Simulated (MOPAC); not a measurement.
# SiH4S4 (SMILES S[Si](S)(S)S) at PM6

Aim: the vertical ionisation energy of SiH4S4 at PM6, from 2 runs. 

Program for the calculation: MOPAC 23.2.5.

1 further run of the same task is left out (set aside as unsound or not needed).

### 1 The system as given

SiH4S4: 9 atoms, total charge 0, spin state singlet. As SMILES, `S[Si](S)(S)S`. Geometry: optimised at PM6. This is one conformer, not always the lowest.

Bond lengths: S1–Si2 2.128 Å, Si2–S3 2.128 Å, Si2–S4 2.128 Å, Si2–S5 2.128 Å, S1–H6 1.359 Å, S3–H7 1.359 Å, S4–H8 1.359 Å, S5–H9 1.359 Å. Angles: S1–Si2–S3 107.3°, S1–Si2–S4 107.3°, S1–Si2–S5 113.9°, S3–Si2–S4 113.9°, S3–Si2–S5 107.3°, S4–Si2–S5 107.3°, Si2–S1–H6 101.3°, Si2–S3–H7 101.3°, Si2–S4–H8 101.3°, Si2–S5–H9 101.3°.

### 2 The harmonic vibrations at PM6

h4s4si.mop reads:

```
PM6 THERMO(298,398,100) FORCE THREADS=1 AUX(PRECISION=6)
job H4S4Si

S     -0.710966 1     1.030723 1    -1.709261 1
Si     0.009171 1    -0.008389 1     0.002442 1
S      2.114002 1     0.292953 1     0.086876 1
S     -0.561765 1    -2.047491 1    -0.208305 1
S     -0.804711 1     0.690268 1     1.840324 1
H     -2.041675 1     0.765987 1    -1.640928 1
H      2.501129 1    -0.193284 1    -1.121115 1
H     -0.044422 1    -2.587403 1     0.925883 1
H     -0.380341 1     1.980777 1     1.845894 1
```

On the command line:

```console
$ mopac h4s4si.mop
```

h4s4si.out:

```text
MOPAC v23.2.5
PM6 CALCULATION RESULTS
[...]
           Empirical Formula: H4 S4 Si  =     9 atoms
      MOLECULAR POINT GROUP   :   S4
[...]
 DIPOLE           X         Y         Z       TOTAL
 POINT-CHG.    -0.000    -0.001     0.000     0.001
 HYBRID         0.000     0.000    -0.000     0.000
 SUM           -0.000    -0.001     0.000     0.001
          GRADIENT NORM =   0.00857
[...]
          ZERO POINT ENERGY      23.411 KCAL/MOL
[...]
 FREQUENCY            95.64         S 1 -- Si2         +21.0% (109.8%)      0.0%
[...]
 FREQUENCY           106.34         Si2 -- S 5         +23.9% (187.6%)      0.1%
[...]
 FREQUENCY           634.52         S 4 -- H 8         +20.1% ( 52.7%)      0.8%
[...]
 FREQUENCY          2649.93         S 5 -- H 9         +25.0% ( 50.0%)    100.0%
[...]
 FREQUENCY          2650.38         S 4 -- H 8         +49.3% ( 70.2%)    100.0%
[...]
 FREQUENCY          2650.68         S 1 -- H 6         +25.0% ( 50.0%)    100.0%
[...]
   TEMP. (K)   PARTITION FUNCTION   H.O.F.    ENTHALPY  HEAT CAPACITY ENTROPY
                                   KCAL/MOL   CAL/MOLE    CAL/K/MOL  CAL/K/MOL
 298.00  VIB.     0.7449D+03                  4579.4349    26.2244    28.5091
         ROT.     0.3135D+06                   888.2803     2.9808    28.1302
         INT.     0.2336D+09                  5467.7152    29.2052    56.6393
         TRA.     0.1963D+28                  1480.4672     4.9680    41.1234
         TOT.                      -55.081    6948.1824    34.1733    97.7627
 298.00  VIB.     0.7449D+03                  4579.4349    26.2244    28.5091
         ROT.     0.3135D+06                   888.2803     2.9808    28.1302
[...]
           FORCE CONSTANT IN CARTESIAN COORDINATES (Millidynes/A)
    ATOM   CHEMICAL       X               Y               Z
   NUMBER   SYMBOL  FORCE CONSTANT  FORCE CONSTANT  FORCE CONSTANT
      1       S        2.554475        4.111336        0.180635
      2      Si        3.422811        3.501391        3.283036
      3       S        1.238891        2.616540        2.991016
      4       S        4.296990        0.828392        1.721064
      5       S        1.142769        2.079540        3.624137
      6       H        0.381288        3.861136        0.018695
      7       H        0.807968        0.699635        2.753516
      8       H        4.023566        0.078882        0.158671
      9       H        0.532161        1.349921        2.379036
[...]
 * JOB ENDED NORMALLY *
[...]
```

It took 0.36 s on 1 thread of Intel Xeon Platinum 8259CL at 2.50GHz (Skylake/Cascade Lake), shared host.

### 3 The doublet cation: the energy at PM6

run.mop reads:

```
PM6 UHF 1SCF DOUBLET DISP CHARGE=1 AUX(PRECISION=6) T=10M THREADS=1
PM6 energy

S     -0.710966 +1     1.030723 +1    -1.709261 +1
Si     0.009171 +1    -0.008389 +1     0.002442 +1
S      2.114002 +1     0.292953 +1     0.086876 +1
S     -0.561765 +1    -2.047491 +1    -0.208305 +1
S     -0.804711 +1     0.690268 +1     1.840324 +1
H     -2.041675 +1     0.765987 +1    -1.640928 +1
H      2.501129 +1    -0.193284 +1    -1.121115 +1
H     -0.044422 +1    -2.587403 +1     0.925883 +1
H     -0.380341 +1     1.980777 +1     1.845894 +1
```

On the command line:

```console
$ mopac run.mop
```

run.out:

```text
MOPAC v23.2.5
PM6 CALCULATION RESULTS
[...]
           Empirical Formula: H4 S4 Si  =     9 atoms
      MOLECULAR POINT GROUP   :   S4
[...]
     SCF FIELD WAS ACHIEVED
[...]
                              SUM =        153.66235 KCAL/MOL = FINAL HEAT OF FORMATION
          TOTAL ENERGY            =       -818.97992 EV
          ELECTRONIC ENERGY       =      -2646.15362 EV
          CORE-CORE REPULSION     =       1827.17371 EV
          COSMO AREA              =        163.70 SQUARE ANGSTROMS
          COSMO VOLUME            =        169.31 CUBIC ANGSTROMS
          IONIZATION POTENTIAL    =         13.263639 EV
          ALPHA SOMO LUMO (EV)    =        -13.264 -5.431
          BETA  SOMO LUMO (EV)    =        -13.266 -8.650
          NO. OF ALPHA ELECTRONS  =         16
          NO. OF BETA  ELECTRONS  =         15
          MOLECULAR WEIGHT        =        160.3571         POINT GROUP:  S4
[...]
                             CARTESIAN COORDINATES
   1    S       -0.710966000     1.030723000    -1.709261000
   2   Si        0.009171000    -0.008389000     0.002442000
   3    S        2.114002000     0.292953000     0.086876000
   4    S       -0.561765000    -2.047491000    -0.208305000
   5    S       -0.804711000     0.690268000     1.840324000
   6    H       -2.041675000     0.765987000    -1.640928000
   7    H        2.501129000    -0.193284000    -1.121115000
   8    H       -0.044422000    -2.587403000     0.925883000
   9    H       -0.380341000     1.980777000     1.845894000
           Empirical Formula: H4 S4 Si  =     9 atoms
      MOLECULAR POINT GROUP   :   S4
[...]
              NET ATOMIC CHARGES AND DIPOLE CONTRIBUTIONS
  ATOM NO.   TYPE          CHARGE      No. of ELECS.   s-Pop       p-Pop       d-Pop
    1          S          -0.354091        6.3541     1.90402     4.31836     0.13171
    2         Si           0.800750        3.1993     1.11302     1.29097     0.79526
    3          S           0.004281        5.9957     1.89164     3.95734     0.14674
    4          S           0.013736        5.9863     1.89127     3.94797     0.14702
    5          S          -0.354922        6.3549     1.90398     4.31940     0.13154
    6          H           0.231632        0.7684     0.76837
    7          H           0.213330        0.7867     0.78667
    8          H           0.213187        0.7868     0.78681
    9          H           0.232097        0.7679     0.76790
 DIPOLE           X         Y         Z       TOTAL
 POINT-CHG.     2.401    -2.838    -0.213     3.723
 HYBRID        -0.647     0.745     0.057     0.988
 SUM            1.754    -2.093    -0.156     2.735
[...]
                    (S**2)  =    0.786507
[...]
 * JOB ENDED NORMALLY *
[...]
```

Run time: 0.08 s. Hardware: 1 thread of Intel Xeon Platinum 8259CL at 2.50GHz (Skylake/Cascade Lake), shared host.

### 4 Results

Level: PM6.

| quantity | value |
| --- | --- |
| run 2, PM6: heat of formation | -55.1 kcal/mol |
| doublet cation: total energy | -30.09696 Eh |
| doublet cation: HOMO energy (over α and β) | -13.26 eV |
| doublet cation: LUMO energy (over α and β) | -8.65 eV |
| doublet cation: heat of formation | 153.7 kcal/mol |
| doublet cation: ⟨S²⟩ | 0.787 |
| vertical ionisation energy (to the doublet cation) | 9.052 eV |

Removing an electron at fixed nuclei costs 9.05 eV (209 kcal/mol).
